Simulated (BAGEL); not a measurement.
# RI-MP2/def2-SVP (density fitting with qzvpp-jkfit) run of CH6B2O (SMILES BBOC)

What is the energy change on altering one bond length of CH6B2O at RI-MP2/def2-SVP (density fitting with qzvpp-jkfit)? 

The calculation is run with BAGEL 1.2.2.

2 further runs of the same task are left out: 2 set aside as unsound or not needed.

### Step 1. The molecule

The species is CH6B2O (10 atoms), meant as a singlet with charge 0. SMILES: `BBOC`. Geometry: relaxed at GFN2-xTB. This is one conformer, not always the lowest.

Bond lengths: B1–B2 1.660 Å, B2–O3 1.336 Å, O3–C4 1.404 Å, B1–H5 1.174 Å, B1–H6 1.174 Å, B2–H7 1.187 Å, C4–H8 1.093 Å, C4–H9 1.095 Å, C4–H10 1.093 Å. Some angles: B1–B2–O3 129.9°, B2–O3–C4 124.1°, B1–B2–H7 119.0°, O3–B2–H7 111.1°, B2–B1–H5 122.4°, B2–B1–H6 122.4°, O3–C4–H8 108.8°, O3–C4–H9 111.8°, O3–C4–H10 108.8°, H5–B1–H6 115.0°.

### Step 2. The energy at RI-MP2/def2-SVP (density fitting with qzvpp-jkfit)

Contents of job.json:

```json
{ "bagel": [

{
  "title": "molecule",
  "basis": "svp",
  "df_basis": "qzvpp-jkfit",
  "angstrom": "true",
  "geometry": [
    { "atom": "B", "xyz": [   -0.997520,    1.247270,   -0.592310 ] },
    { "atom": "B", "xyz": [   -0.069760,   -0.035430,   -1.093030 ] },
    { "atom": "O", "xyz": [    0.651460,   -0.903180,   -0.377500 ] },
    { "atom": "C", "xyz": [    0.754190,   -0.876310,    1.022200 ] },
    { "atom": "H", "xyz": [   -0.571180,    2.337470,   -0.508830 ] },
    { "atom": "H", "xyz": [   -2.145500,    1.145610,   -0.371070 ] },
    { "atom": "H", "xyz": [    0.006530,   -0.270910,   -2.253580 ] },
    { "atom": "H", "xyz": [    0.394020,   -1.828390,    1.420500 ] },
    { "atom": "H", "xyz": [    0.171990,   -0.057600,    1.457310 ] },
    { "atom": "H", "xyz": [    1.805790,   -0.758520,    1.296310 ] }
  ]
},
{
  "title": "hf"
},
{
  "title": "mp2",
  "ncore": 4
}

]}
```

The run is started by

```console
$ BAGEL_NUM_THREADS=1 BAGEL job.json > job.out
```

The program printed:

```text
* using 1 threads per process

  ===============================================================
  ===============================================================

  *** Geometry ***

  { "atom" : "B", "xyz" : [     -1.885040,      2.356999,     -1.119304 ] },
  { "atom" : "B", "xyz" : [     -0.131827,     -0.066953,     -2.065527 ] },
  { "atom" : "O", "xyz" : [      1.231081,     -1.706763,     -0.713372 ] },
  { "atom" : "C", "xyz" : [      1.425213,     -1.655986,      1.931678 ] },
  { "atom" : "H", "xyz" : [     -1.079374,      4.417178,     -0.961549 ] },
  { "atom" : "H", "xyz" : [     -4.054407,      2.164889,     -0.701221 ] },
  { "atom" : "H", "xyz" : [      0.012340,     -0.511946,     -4.258649 ] },
  { "atom" : "H", "xyz" : [      0.744590,     -3.455156,      2.684356 ] },
  { "atom" : "H", "xyz" : [      0.325014,     -0.108848,      2.753917 ] },
  { "atom" : "H", "xyz" : [      3.412449,     -1.433395,      2.449671 ] },

  Number of auxiliary basis functions:      410

  Since a DF basis is specified, we compute 2- and 3-index integrals:
    o Being stored without compression. Storage requirement is 0.024 GB

  Number of basis functions:       86
  Number of electrons      :       30

    * METHOD: MOLECULE                             0.14

  *** RHF ***

  === Nuclear Repulsion ===
   100.8923637553

      * DIIS with orbital gradients will be used.

  === RHF iteration (svp) ===
      0       -165.31171487          0.01508097           0.03
      1       -165.41662957          0.00928152           0.03
      2       -165.45250047          0.00179022           0.03
      3       -165.45456077          0.00029688           0.03
      4       -165.45462138          0.00008922           0.03
      5       -165.45463100          0.00004114           0.03
      6       -165.45463372          0.00001812           0.03
      7       -165.45463428          0.00000521           0.03
      8       -165.45463432          0.00000118           0.03
      9       -165.45463432          0.00000054           0.03
     10       -165.45463432          0.00000018           0.03
     11       -165.45463432          0.00000004           0.03
     12       -165.45463432          0.00000002           0.03
     13       -165.45463432          0.00000001           0.03
    * SCF iteration converged.

    * Permanent dipole moment:
           (    0.004221,    -0.087416,    -0.708801) a.u.

    * METHOD: HF                                   0.54

  *** RHF ***

  === Nuclear Repulsion ===
   100.8923637553

      * DIIS with orbital gradients will be used.

  === RHF iteration (svp) ===
      0       -165.45463432          0.00000000           0.03
    * SCF iteration converged.

    * Permanent dipole moment:
           (    0.004221,    -0.087416,    -0.708801) a.u.

  === DF-MP2 calculation ===

    * freezing 4 orbitals
    * 3-index integral transformation done
    * assembly done

      MP2 correlation energy:   -0.4892336095      0.03

      MP2 total energy:       -165.9438679292

    * METHOD: MP2                                  0.10

  ===============================================================
```

Wall time 0.95 s (1 thread of Arm Neoverse V2, shared host); peak memory 0.1 GiB.

### Step 3. The distorted shape at the same level

Contents of job.json:

```json
{ "bagel": [

{
  "title": "molecule",
  "basis": "svp",
  "df_basis": "qzvpp-jkfit",
  "angstrom": "true",
  "geometry": [
    { "atom": "B", "xyz": [   -0.079164,    1.328595,   -0.769297 ] },
    { "atom": "B", "xyz": [    0.848596,    0.045895,   -1.270017 ] },
    { "atom": "O", "xyz": [    1.569816,   -0.821855,   -0.554487 ] },
    { "atom": "C", "xyz": [    1.672546,   -0.794985,    0.845213 ] },
    { "atom": "H", "xyz": [    0.347176,    2.418795,   -0.685817 ] },
    { "atom": "H", "xyz": [   -2.145500,    1.145610,   -0.371070 ] },
    { "atom": "H", "xyz": [    0.924886,   -0.189585,   -2.430567 ] },
    { "atom": "H", "xyz": [    1.312376,   -1.747065,    1.243513 ] },
    { "atom": "H", "xyz": [    1.090346,    0.023725,    1.280323 ] },
    { "atom": "H", "xyz": [    2.724146,   -0.677195,    1.119323 ] }
  ]
},
{
  "title": "hf"
},
{
  "title": "mp2",
  "ncore": 4
}

]}
```

The run is started by

```console
$ BAGEL_NUM_THREADS=1 BAGEL job.json > job.out
```

The program printed:

```text
* using 1 threads per process

  ===============================================================
  ===============================================================

  *** Geometry ***

  { "atom" : "B", "xyz" : [     -0.149598,      2.510681,     -1.453761 ] },
  { "atom" : "B", "xyz" : [      1.603614,      0.086729,     -2.399984 ] },
  { "atom" : "O", "xyz" : [      2.966522,     -1.553081,     -1.047829 ] },
  { "atom" : "C", "xyz" : [      3.160654,     -1.502304,      1.597221 ] },
  { "atom" : "H", "xyz" : [      0.656068,      4.570860,     -1.296006 ] },
  { "atom" : "H", "xyz" : [     -4.054407,      2.164889,     -0.701221 ] },
  { "atom" : "H", "xyz" : [      1.747781,     -0.358264,     -4.593106 ] },
  { "atom" : "H", "xyz" : [      2.480031,     -3.301474,      2.349899 ] },
  { "atom" : "H", "xyz" : [      2.060455,      0.044834,      2.419460 ] },
  { "atom" : "H", "xyz" : [      5.147890,     -1.279713,      2.115214 ] },

  Number of auxiliary basis functions:      410

  Since a DF basis is specified, we compute 2- and 3-index integrals:
    o Being stored without compression. Storage requirement is 0.024 GB

  Number of basis functions:       86
  Number of electrons      :       30

    * METHOD: MOLECULE                             0.14

  *** RHF ***

  === Nuclear Repulsion ===
    99.1257546861

      * DIIS with orbital gradients will be used.

  === RHF iteration (svp) ===
      0       -165.18429628          0.01524002           0.03
      1       -165.29593400          0.00968849           0.03
      2       -165.33608093          0.00188961           0.03
      3       -165.33876276          0.00036058           0.03
      4       -165.33886883          0.00010042           0.03
      5       -165.33888177          0.00003524           0.03
      6       -165.33888390          0.00001651           0.03
      7       -165.33888439          0.00000698           0.03
      8       -165.33888449          0.00000177           0.03
      9       -165.33888450          0.00000051           0.03
     10       -165.33888450          0.00000024           0.03
     11       -165.33888450          0.00000010           0.03
     12       -165.33888450          0.00000003           0.03
     13       -165.33888450          0.00000001           0.03
     14       -165.33888450          0.00000001           0.03
    * SCF iteration converged.

    * Permanent dipole moment:
           (   -0.771575,    -0.105576,    -0.581350) a.u.

    * METHOD: HF                                   0.58

  *** RHF ***

  === Nuclear Repulsion ===
    99.1257546861

      * DIIS with orbital gradients will be used.

  === RHF iteration (svp) ===
      0       -165.33888450          0.00000000           0.03
    * SCF iteration converged.

    * Permanent dipole moment:
           (   -0.771574,    -0.105576,    -0.581350) a.u.

  === DF-MP2 calculation ===

    * freezing 4 orbitals
    * 3-index integral transformation done
    * assembly done

      MP2 correlation energy:   -0.4943020536      0.03

      MP2 total energy:       -165.8331865527

    * METHOD: MP2                                  0.10

  ===============================================================
```

Wall time 0.99 s (1 thread of Arm Neoverse V2, shared host); peak memory 0.1 GiB.

### Step 4. Results

Level: RI-MP2/def2-SVP (density fitting with qzvpp-jkfit), 4 core orbitals frozen.

| quantity | value |
| --- | --- |
| first shape: total energy | -165.94387 Eh |
| first shape: correlation energy (4 core orbitals frozen) | -489.2 mEh |
| distorted shape: total energy | -165.83319 Eh |
| distorted shape: correlation energy (4 core orbitals frozen) | -494.3 mEh |
| energy change with the B1–H6 bond stretched from 1.174 to 2.112 Å | 3.012 eV |

In words: With the B1–H6 bond stretched from 1.174 to 2.112 Å the energy rises by 3.01 eV (291 kJ/mol). The first shape isn't relaxed at this level, so the change isn't measured from a minimum.
